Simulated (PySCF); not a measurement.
# DyF₂+: ligand-field states, part 2 of 2

PySCF 2.14.0. Atoms count from 0. Earlier steps stand in the parts before.

## Step 5: Ligand-field states: state-averaged CASSCF (bond angle at 150°)

Job settings and geometry (Å):

```
{"job": {"kind": "lf", "basis": {"metal": "x2c-TZVPall", "ligand": "x2c-SVPall"}, "nevpt": false, "roots": {"6": 21, "4": 128, "2": 130}, "reuse": true}, "charge": 1, "metal": "Dy", "open_shell": "f9"}
Dy     0.000000     0.000000     0.000000
F      0.510391     0.000000     1.904806
F      0.510391     0.000000    -1.904806
```

Method: state-averaged CASSCF of the metal f shell, state-interaction spin-orbit coupling.

Log:

```text
basis functions 132, electrons 83, active (9e, 7o)
start from the orbitals of the previous structure
stage 1: DIIS on the effective Fock matrix, level shift 0.30
cycle   1  E = -12351.3267296368  dE = -1.235e+04  max|g| = 1.661e+01
cycle   2  E = -12351.8121854426  dE = -4.855e-01  max|g| = 2.534e-01
cycle   3  E = -12351.2356060618  dE =  5.766e-01  max|g| = 6.679e-01
cycle   4  E = -12350.1761206499  dE =  1.059e+00  max|g| = 1.200e+00
cycle   5  E = -12347.3164300555  dE =  2.860e+00  max|g| = 1.881e+00
cycle   6  E = -12346.3050999066  dE =  1.011e+00  max|g| = 2.038e+00
cycle   7  E = -12346.1116768719  dE =  1.934e-01  max|g| = 2.250e+00
cycle   8  E = -12347.4806885334  dE = -1.369e+00  max|g| = 1.938e+00
cycle   9  E = -12349.0839077181  dE = -1.603e+00  max|g| = 1.345e+00
cycle  10  E = -12349.5982753117  dE = -5.144e-01  max|g| = 1.406e+00
cycle  11  E = -12349.8893112522  dE = -2.910e-01  max|g| = 1.349e+00
cycle  12  E = -12350.0848650887  dE = -1.956e-01  max|g| = 1.246e+00
cycle  13  E = -12350.7490662154  dE = -6.642e-01  max|g| = 8.804e-01
cycle  14  E = -12351.6824773379  dE = -9.334e-01  max|g| = 2.467e-01
cycle  15  E = -12351.7610377244  dE = -7.856e-02  max|g| = 1.805e-01
stage 2: quasi-Newton rotations from the point of smallest gradient
cycle  17  E = -12351.8450543646  dE = -8.402e-02  max|g| = 1.764e-01
cycle  18  E = -12351.8539753671  dE = -8.921e-03  max|g| = 7.375e-02
cycle  19  E = -12351.8563829446  dE = -2.408e-03  max|g| = 8.760e-03
cycle  20  E = -12351.8564509525  dE = -6.801e-05  max|g| = 4.531e-03
cycle  21  E = -12351.8564651970  dE = -1.424e-05  max|g| = 6.211e-04
cycle  22  E = -12351.8564659487  dE = -7.516e-07  max|g| = 3.275e-04
cycle  23  E = -12351.8564660971  dE = -1.484e-07  max|g| = 4.348e-05
cycle  24  E = -12351.8564661057  dE = -8.677e-09  max|g| = 1.464e-05
cycle  25  E = -12351.8564661066  dE = -8.749e-10  max|g| = 4.953e-06
converged average energy = -12351.8564661066

 mult deg   label        CASSCF/cm-1   NEVPT2/cm-1
   6   1   6B2                 0.0
   6   1   6A1                 0.0
   6   1   6B1              1563.2
   6   1   6A2              1563.2
   6   1   6B1              2709.2
   6   1   6A1              2757.1
   6   1   6B2              2766.7
   6   1   6A1              2923.9
   6   1   6B2              2934.9
   6   1   6B1              3074.1
   6   1   6A2              3076.7
   6   1   6B1              9323.6
   6   1   6A1              9616.1
   6   1   6B2              9715.0
   6   1   6A1             10079.0
   6   1   6B2             10080.6
   6   1   6B1             10151.8
   6   1   6A2             10155.0
   4   1   4B1             25382.2
   4   1   4A2             25382.2
   4   1   4B2             26151.1
   4   1   4A1             26151.4
   4   1   4A2             26178.9
   4   1   4B1             26180.5
   4   1   4B2             26212.3
   4   1   4A1             26217.7
   4   1   4B2             26223.7
   4   1   4A1             26252.3
   4   1   4B1             26264.2
   4   1   4A2             26542.5
   4   1   4B1             26542.9
   4   1   4A1             26574.8
   4   1   4B2             26575.1
   4   1   4B1             26675.0
   4   1   4A2             26681.8
   4   1   4B1             26733.4
   4   1   4A2             26744.7
   4   1   4A1             26770.3
   4   1   4B2             26874.7
   4   1   4B1             26892.6
   4   1   4A1             26960.3
   4   1   4B2             26962.1
   4   1   4A2             27082.6
   4   1   4A1             27120.8
   4   1   4B2             27127.0
   4   1   4B1             27198.4
   4   1   4A2             27198.4
   4   1   4B1             27278.5
   4   1   4A2             27278.6
   4   1   4B1             27337.6
   4   1   4A2             27337.6
   4   1   4A1             27342.9
   4   1   4B2             27343.2
   4   1   4B2             27512.3
   4   1   4A1             27512.3
   4   1   4B2             27760.4
   4   1   4A1             27760.4
   4   1   4B1             27826.3
   4   1   4A2             27826.3
   4   1   4A1             28224.1

spin-orbit levels / cm-1
      0.00  x2  6B2 0.48 6A1 0.48
    857.40  x2  6A1 0.27 6B2 0.27 6A2 0.21
   1674.58  x2  6B1 0.25 6A2 0.25 6B2 0.13
   2346.36  x2  6B1 0.17 6A2 0.17 6B2 0.10
   2745.55  x2  6B2 0.19 6B1 0.16 6A2 0.15
   2844.83  x2  6B1 0.33 6B2 0.23 6A1 0.12
   2905.24  x2  6B2 0.23 6A2 0.22 6B1 0.20
   2915.02  x2  6A1 0.29 6B1 0.25 6B1 0.14
   4133.30  x2  6A2 0.27 6B1 0.27 6A1 0.21
   4762.73  x2  6A1 0.28 6B2 0.28 6A1 0.12
   5216.43  x2  6B2 0.20 6A1 0.20 6A2 0.16
   5604.25  x2  6B1 0.17 6A2 0.17 6B2 0.09
   5990.58  x2  6B1 0.24 6B2 0.15 6B2 0.12
   6237.97  x2  6B1 0.25 6A1 0.18 6B2 0.14
   6367.16  x2  6B1 0.19 6A2 0.19 6A1 0.18
   7271.69  x2  6B1 0.22 6A2 0.22 6A1 0.10
   7344.49  x2  6A1 0.20 6B2 0.20 6A2 0.16
   7624.75  x2  6B2 0.22 6A1 0.22 6B2 0.13
   8038.86  x2  6B1 0.28 6A2 0.15 6B1 0.15
   8515.10  x2  6A1 0.23 6B2 0.22 6B2 0.14
   8840.68  x2  6A2 0.22 6B1 0.22 6B1 0.15
   9323.37  x2  6A1 0.15 6B2 0.15 6A2 0.12
   9538.55  x2  6B1 0.15 6A2 0.15 6B2 0.11
   9572.03  x2  6A1 0.23 6B2 0.23 6B1 0.19
  10183.70  x2  6B1 0.18 6A2 0.18 6A1 0.13
  10645.77  x2  6A1 0.17 6A2 0.16 6B1 0.16
  10781.60  x2  6A2 0.12 6B1 0.12 6B2 0.12
  11203.80  x2  6B1 0.12 6A2 0.12 6A1 0.12
  11588.47  x2  6B1 0.24 6A1 0.14 6B2 0.13
  11736.37  x2  6B1 0.47 6A1 0.29 6B2 0.15
```

It took 12 s on 1 thread of Arm Neoverse V2, shared host; peak memory 0.45 GiB.

Warnings kept with the result: spin Hamiltonian not valid, low-lying orbital states.

In short:

```csv
quantity,value
spin-orbit constant ζ,1942 cm⁻¹
```

Powder susceptibility:

```csv
T (K),χT (cm³ K/mol),μ(eff)
2,12.396,9.96
20,12.449,9.98
100,12.687,10.07
300,13.221,10.28
```

## Step 6: Ligand-field states: state-averaged CASSCF (bond angle at 135°)

Settings changed since step 5:

```diff
@@ -2,3 +2,3 @@
 Dy     0.000000     0.000000     0.000000
-F      0.510391     0.000000     1.904806
-F      0.510391     0.000000    -1.904806
+F      0.754652     0.000000     1.821890
+F      0.754652     0.000000    -1.821890
```

With the program's defaults for keys left out, this is: state-averaged CASSCF of the metal f shell, state-interaction spin-orbit coupling.

Log:

```text
basis functions 132, electrons 83, active (9e, 7o)
start from the orbitals of the previous structure
stage 1: DIIS on the effective Fock matrix, level shift 0.30
cycle   1  E = -12350.7600291465  dE = -1.235e+04  max|g| = 2.586e+01
cycle   2  E = -12351.7619406494  dE = -1.002e+00  max|g| = 4.120e-01
cycle   3  E = -12351.2849785096  dE =  4.770e-01  max|g| = 6.834e-01
cycle   4  E = -12350.9563354669  dE =  3.286e-01  max|g| = 8.891e-01
cycle   5  E = -12349.8597686043  dE =  1.097e+00  max|g| = 1.315e+00
cycle   6  E = -12351.0009346558  dE = -1.141e+00  max|g| = 8.616e-01
cycle   7  E = -12351.3420270607  dE = -3.411e-01  max|g| = 4.946e-01
cycle   8  E = -12351.2739875810  dE =  6.804e-02  max|g| = 4.401e-01
cycle   9  E = -12351.3395143931  dE = -6.553e-02  max|g| = 5.965e-01
cycle  10  E = -12351.3305163223  dE =  8.998e-03  max|g| = 3.374e-01
cycle  11  E = -12351.4314582022  dE = -1.009e-01  max|g| = 2.773e-01
cycle  12  E = -12351.4254335658  dE =  6.025e-03  max|g| = 1.929e-01
cycle  13  E = -12351.4175573015  dE =  7.876e-03  max|g| = 2.771e-01
cycle  14  E = -12351.3725036839  dE =  4.505e-02  max|g| = 3.834e-01
cycle  15  E = -12351.3399365191  dE =  3.257e-02  max|g| = 4.474e-01
stage 2: quasi-Newton rotations from the point of smallest gradient
cycle  17  E = -12351.5254253453  dE = -9.999e-02  max|g| = 3.097e-01
cycle  18  E = -12351.5899671598  dE = -6.454e-02  max|g| = 2.893e-01
cycle  20  E = -12351.7339404386  dE = -1.440e-01  max|g| = 2.262e-01
cycle  21  E = -12351.8209993633  dE = -8.706e-02  max|g| = 1.923e-01
cycle  23  E = -12351.8395745432  dE = -1.858e-02  max|g| = 2.339e-01
cycle  24  E = -12351.8620560938  dE = -2.248e-02  max|g| = 2.889e-02
cycle  25  E = -12351.8623093424  dE = -2.532e-04  max|g| = 5.742e-03
cycle  26  E = -12351.8623593336  dE = -4.999e-05  max|g| = 2.905e-03
cycle  27  E = -12351.8623640441  dE = -4.711e-06  max|g| = 6.485e-04
cycle  28  E = -12351.8623650093  dE = -9.653e-07  max|g| = 3.278e-04
cycle  29  E = -12351.8623650647  dE = -5.541e-08  max|g| = 5.950e-05
cycle  30  E = -12351.8623650711  dE = -6.388e-09  max|g| = 2.788e-05
cycle  31  E = -12351.8623650724  dE = -1.304e-09  max|g| = 7.329e-06
converged average energy = -12351.8623650724

 mult deg   label        CASSCF/cm-1   NEVPT2/cm-1
   6   1   6B2                 0.0
   6   1   6A1                 0.0
   6   1   6B1              1231.1
   6   1   6A2              1231.3
   6   1   6B2              2106.9
   6   1   6A1              2113.8
   6   1   6B1              2378.0
   6   1   6A1              2502.4
   6   1   6A2              2513.7
   6   1   6B1              2521.6
   6   1   6B2              2522.4
   6   1   6B1              8965.9
   6   1   6A1              9055.2
   6   1   6B2              9236.9
   6   1   6B1              9521.5
   6   1   6A2              9533.3
   6   1   6A1              9598.3
   6   1   6B2              9605.5
   4   1   4B1             25303.2
   4   1   4A2             25303.2
   4   1   4B2             25827.3
   4   1   4A1             25827.6
   4   1   4B1             26017.7
   4   1   4A1             26021.3
   4   1   4B2             26076.5
   4   1   4A2             26078.1
   4   1   4B1             26129.3
   4   1   4A1             26133.1
   4   1   4B2             26134.9
   4   1   4A2             26235.4
   4   1   4B2             26240.5
   4   1   4B1             26242.6
   4   1   4A1             26245.2
   4   1   4A2             26253.3
   4   1   4B1             26269.7
   4   1   4A1             26339.0
   4   1   4B1             26383.0
   4   1   4A2             26418.9
   4   1   4B2             26525.3
   4   1   4B1             26578.2
   4   1   4A1             26592.0
   4   1   4B2             26609.3
   4   1   4A2             26707.4
   4   1   4B1             26714.1
   4   1   4A1             26716.7
   4   1   4B2             26722.6
   4   1   4B2             26742.7
   4   1   4A2             26749.4
   4   1   4A1             26751.9
   4   1   4B1             26820.7
   4   1   4A2             26821.6
   4   1   4B2             27005.4
   4   1   4A1             27005.4
   4   1   4B1             27035.8
   4   1   4A2             27036.0
   4   1   4B1             27298.4
   4   1   4A2             27298.4
   4   1   4B2             27390.0
   4   1   4A1             27390.0
   4   1   4A1             27792.1

spin-orbit levels / cm-1
      0.00  x2  6B2 0.48 6A1 0.48
    709.25  x2  6A1 0.25 6B2 0.25 6A2 0.23
   1341.96  x2  6B1 0.25 6A2 0.25 6B2 0.11
   1844.22  x2  6B2 0.20 6A1 0.20 6B1 0.16
   2180.70  x2  6B2 0.20 6A1 0.16 6A2 0.14
   2357.64  x2  6B1 0.28 6B2 0.23 6A2 0.12
   2458.04  x2  6B2 0.30 6A2 0.26 6B1 0.15
   2501.31  x2  6A1 0.46 6B1 0.39 6B1 0.08
   3962.39  x2  6A2 0.25 6B1 0.25 6A1 0.24
   4473.32  x2  6A1 0.27 6B2 0.27 6B2 0.19
   4899.43  x2  6B2 0.18 6A1 0.18 6A2 0.17
   5255.91  x2  6B1 0.17 6B2 0.17 6A2 0.17
   5540.73  x2  6B1 0.19 6B2 0.18 6B2 0.14
   5730.86  x2  6B1 0.26 6A1 0.19 6B2 0.12
   5926.13  x2  6A1 0.30 6B1 0.27 6B2 0.19
   6880.32  x2  6A2 0.23 6B1 0.23 6B2 0.13
   7072.14  x2  6A1 0.22 6B2 0.22 6A2 0.15
   7366.79  x2  6B2 0.20 6A1 0.20 6B2 0.17
   7723.66  x2  6B1 0.28 6A2 0.16 6B1 0.16
   8037.46  x2  6A1 0.20 6B2 0.19 6B2 0.15
   8356.65  x2  6B1 0.23 6A2 0.20 6A1 0.20
   9065.06  x2  6A1 0.18 6B2 0.18 6B2 0.11
   9091.81  x2  6B1 0.16 6A2 0.16 6A1 0.16
   9346.13  x2  6B2 0.21 6A1 0.21 6B1 0.18
   9776.23  x2  6B1 0.17 6A2 0.17 6B1 0.09
  10165.73  x2  6B1 0.19 6A1 0.19 6A2 0.17
  10540.53  x2  6B2 0.17 6A1 0.17 6A2 0.11
  10749.48  x2  6B2 0.15 6A1 0.14 6B1 0.12
  11199.62  x2  6B1 0.20 6A1 0.14 6A2 0.13
  11321.51  x2  6B1 0.43 6A1 0.37 6B2 0.07
```

Run time: 12 s. Hardware: 1 thread of Arm Neoverse V2, shared host; peak memory 0.45 GiB.

Warnings kept with the result: spin Hamiltonian not valid, low-lying orbital states.

In short:

| quantity | value |
| --- | --- |
| spin-orbit constant ζ | 1941 cm⁻¹ |

Powder susceptibility:

```
T (K)  χT (cm³ K/mol)  μ(eff)
    2          12.383    9.95
   20          12.447    9.98
  100          12.732   10.09
  300          13.324   10.32
```

## Step 7: Ligand-field states: state-averaged CASSCF (bond angle at 120°)

Settings changed since step 6:

```diff
@@ -2,3 +2,3 @@
 Dy     0.000000     0.000000     0.000000
-F      0.754652     0.000000     1.821890
-F      0.754652     0.000000    -1.821890
+F      0.986000     0.000000     1.707802
+F      0.986000     0.000000    -1.707802
```

Level: state-averaged CASSCF of the metal f shell, state-interaction spin-orbit coupling.

Log:

```text
basis functions 132, electrons 83, active (9e, 7o)
start from the orbitals of the previous structure
stage 1: DIIS on the effective Fock matrix, level shift 0.30
cycle   1  E = -12350.7588433547  dE = -1.235e+04  max|g| = 2.787e+01
cycle   2  E = -12351.7640276303  dE = -1.005e+00  max|g| = 3.919e-01
cycle   3  E = -12351.4017936349  dE =  3.622e-01  max|g| = 6.114e-01
cycle   4  E = -12351.3201001948  dE =  8.169e-02  max|g| = 6.667e-01
cycle   5  E = -12351.6118546076  dE = -2.918e-01  max|g| = 3.972e-01
cycle   6  E = -12351.8297190111  dE = -2.179e-01  max|g| = 1.623e-01
cycle   7  E = -12351.2256086617  dE =  6.041e-01  max|g| = 7.523e-01
cycle   8  E = -12350.3297406943  dE =  8.959e-01  max|g| = 1.171e+00
cycle   9  E = -12349.0688546922  dE =  1.261e+00  max|g| = 1.571e+00
cycle  10  E = -12347.4034216614  dE =  1.665e+00  max|g| = 1.943e+00
cycle  11  E = -12345.9702759980  dE =  1.433e+00  max|g| = 2.165e+00
cycle  12  E = -12345.0825819333  dE =  8.877e-01  max|g| = 2.253e+00
cycle  13  E = -12344.5318294782  dE =  5.508e-01  max|g| = 2.373e+00
cycle  14  E = -12344.2833794790  dE =  2.484e-01  max|g| = 2.444e+00
cycle  15  E = -12343.8541268320  dE =  4.293e-01  max|g| = 2.757e+00
stage 2: quasi-Newton rotations from the point of smallest gradient
cycle  17  E = -12351.8462173109  dE = -1.650e-02  max|g| = 2.037e-01
cycle  18  E = -12351.8649716477  dE = -1.875e-02  max|g| = 2.874e-02
cycle  19  E = -12351.8651722815  dE = -2.006e-04  max|g| = 6.062e-03
cycle  20  E = -12351.8652073356  dE = -3.505e-05  max|g| = 2.453e-03
cycle  21  E = -12351.8652113797  dE = -4.044e-06  max|g| = 3.386e-04
cycle  22  E = -12351.8652117690  dE = -3.894e-07  max|g| = 1.867e-04
cycle  23  E = -12351.8652118195  dE = -5.053e-08  max|g| = 3.398e-05
cycle  24  E = -12351.8652118227  dE = -3.167e-09  max|g| = 1.274e-05
cycle  25  E = -12351.8652118231  dE = -4.457e-10  max|g| = 3.280e-06
converged average energy = -12351.8652118231

 mult deg   label        CASSCF/cm-1   NEVPT2/cm-1
   6   1   6B2                 0.0
   6   1   6A1                 0.0
   6   1   6B1               821.7
   6   1   6A2               824.0
   6   1   6B2              1404.3
   6   1   6A1              1433.0
   6   1   6B1              1817.2
   6   1   6A2              1941.0
   6   1   6B2              2043.9
   6   1   6A1              2067.0
   6   1   6B1              2075.5
   6   1   6A1              8508.7
   6   1   6B1              8570.5
   6   1   6B2              8766.0
   6   1   6B1              8906.4
   6   1   6A2              8928.3
   6   1   6A1              9071.9
   6   1   6B2              9087.1
   4   1   4B1             25121.5
   4   1   4A2             25121.5
   4   1   4B2             25400.2
   4   1   4A1             25401.1
   4   1   4B1             25587.1
   4   1   4A1             25590.9
   4   1   4A2             25695.2
   4   1   4B2             25766.0
   4   1   4B1             25774.4
   4   1   4A2             25789.7
   4   1   4A1             25886.1
   4   1   4B2             25942.0
   4   1   4B1             25947.2
   4   1   4A1             25953.6
   4   1   4A2             25970.7
   4   1   4B1             25983.5
   4   1   4B2             25984.8
   4   1   4A1             25993.0
   4   1   4B1             26066.7
   4   1   4A2             26082.1
   4   1   4A1             26089.6
   4   1   4B2             26107.1
   4   1   4B2             26149.4
   4   1   4A1             26157.5
   4   1   4A2             26172.0
   4   1   4B1             26179.1
   4   1   4B2             26245.7
   4   1   4B1             26260.4
   4   1   4A2             26316.5
   4   1   4B2             26318.0
   4   1   4B1             26323.2
   4   1   4A1             26329.7
   4   1   4A2             26345.7
   4   1   4B2             26444.8
   4   1   4A1             26445.2
   4   1   4B1             26715.9
   4   1   4A2             26715.9
   4   1   4B1             26721.0
   4   1   4A2             26721.3
   4   1   4B2             26917.2
   4   1   4A1             26917.2
   4   1   4A1             27286.4

spin-orbit levels / cm-1
      0.00  x2  6B2 0.47 6A1 0.47
    504.12  x2  6A2 0.25 6B1 0.25 6B2 0.22
    927.67  x2  6B1 0.24 6A2 0.24 6B2 0.15
   1289.05  x2  6B2 0.23 6A1 0.21 6B1 0.15
   1582.06  x2  6B1 0.23 6B2 0.21 6A1 0.15
   1787.57  x2  6B1 0.27 6B2 0.23 6A1 0.15
   1952.35  x2  6A2 0.29 6B2 0.29 6B1 0.15
   2047.19  x2  6A1 0.47 6B1 0.46
   3780.02  x2  6A1 0.26 6B2 0.26 6A2 0.22
   4164.65  x2  6A1 0.26 6B2 0.26 6B2 0.21
   4534.70  x2  6B1 0.19 6A2 0.17 6B2 0.15
   4815.67  x2  6B2 0.21 6B1 0.18 6A2 0.16
   5002.34  x2  6B2 0.22 6B2 0.15 6A2 0.11
   5192.18  x2  6A1 0.21 6B1 0.19 6A1 0.15
   5444.41  x2  6A1 0.32 6B1 0.30 6A2 0.17
   6518.66  x2  6A2 0.22 6B1 0.21 6B2 0.14
   6776.68  x2  6A1 0.23 6B2 0.23 6B1 0.14
   7054.72  x2  6B2 0.20 6B2 0.17 6A1 0.17
   7295.53  x2  6B1 0.20 6B1 0.17 6A2 0.16
   7494.03  x2  6A1 0.19 6B2 0.16 6A1 0.13
   7855.73  x2  6A1 0.24 6B1 0.23 6A2 0.18
   8645.22  x2  6A2 0.17 6B1 0.17 6A1 0.14
   8781.02  x2  6B2 0.20 6A1 0.20 6B2 0.12
   9036.08  x2  6B2 0.16 6A1 0.16 6B1 0.11
   9273.51  x2  6A2 0.16 6B1 0.16 6A1 0.12
   9674.29  x2  6A1 0.22 6B1 0.21 6A2 0.17
  10263.89  x2  6B2 0.14 6A1 0.14 6B1 0.13
  10281.61  x2  6B2 0.21 6A1 0.21 6B2 0.11
  10713.81  x2  6A1 0.16 6B2 0.14 6A2 0.14
  10868.13  x2  6A1 0.44 6B1 0.42 6B1 0.03
```

Run time: 11 s. Hardware: 1 thread of Arm Neoverse V2, shared host; peak memory 0.45 GiB.

Warnings kept with the result: spin Hamiltonian not valid, low-lying orbital states.

In short:

```csv
quantity,value
spin-orbit constant ζ,1940 cm⁻¹
```

Powder susceptibility:

```
T (K)  χT (cm³ K/mol)  μ(eff)
    2          12.321    9.93
   20          12.412    9.96
  100          12.813   10.12
  300          13.483   10.38
```

## Step 8: Ligand field across the series

From the CASSCF states (cm⁻¹; the spread is that of the fitted one-electron ligand-field levels):

| step | setting | ground state | next state | orbital spread | ζ | μ(eff), 300 K |
| --- | --- | --- | --- | --- | --- | --- |
| 2 | as given | 6Hu | 6Gammau at 1855 | 5156 | 1942 | 10.25 |
| 3 | bond angle at 170 | 6B2 | 6A1 at 0 | 5027 | 1942 | 10.26 |
| 4 | bond angle at 160 | 6B2 | 6A1 at 0 | 4668 | 1942 | 10.27 |
| 5 | bond angle at 150 | 6B2 | 6A1 at 0 | 4146 | 1942 | 10.28 |
| 6 | bond angle at 135 | 6B2 | 6A1 at 0 | 3226 | 1941 | 10.32 |
| 7 | bond angle at 120 | 6B2 | 6A1 at 0 | 2532 | 1940 | 10.38 |

## Step 9: Summary of results

This closing draws on all 2 parts.

| quantity | value |
| --- | --- |
| spin-orbit constant ζ (step 2, state-averaged CASSCF) | 1942 cm⁻¹ |
| ground multiplicity, μ(eff) at 300 K (step 2, 2 donors at 1.97 Å) | 6, 10.25 μB |
| ground multiplicity, μ(eff) at 300 K (step 3, 2 donors at 1.97 Å) | 6, 10.26 μB |
| ground multiplicity, μ(eff) at 300 K (step 4, 2 donors at 1.97 Å) | 6, 10.27 μB |
| ground multiplicity, μ(eff) at 300 K (step 5, 2 donors at 1.97 Å) | 6, 10.28 μB |
| ground multiplicity, μ(eff) at 300 K (step 6, 2 donors at 1.97 Å) | 6, 10.32 μB |
| ground multiplicity, μ(eff) at 300 K (step 7, 2 donors at 1.97 Å) | 6, 10.38 μB |

What this shows: In step 2, χT goes from 12.40 at 2 K to 13.15 cm³ K/mol at 300 K: nearly flat, so one level governs the whole range. The spread of the ligand-field levels runs from 2532 cm⁻¹ (bond angle at 120) to 5156 cm⁻¹ (as given); μ(eff) at 300 K: 10.25 to 10.38 μB.
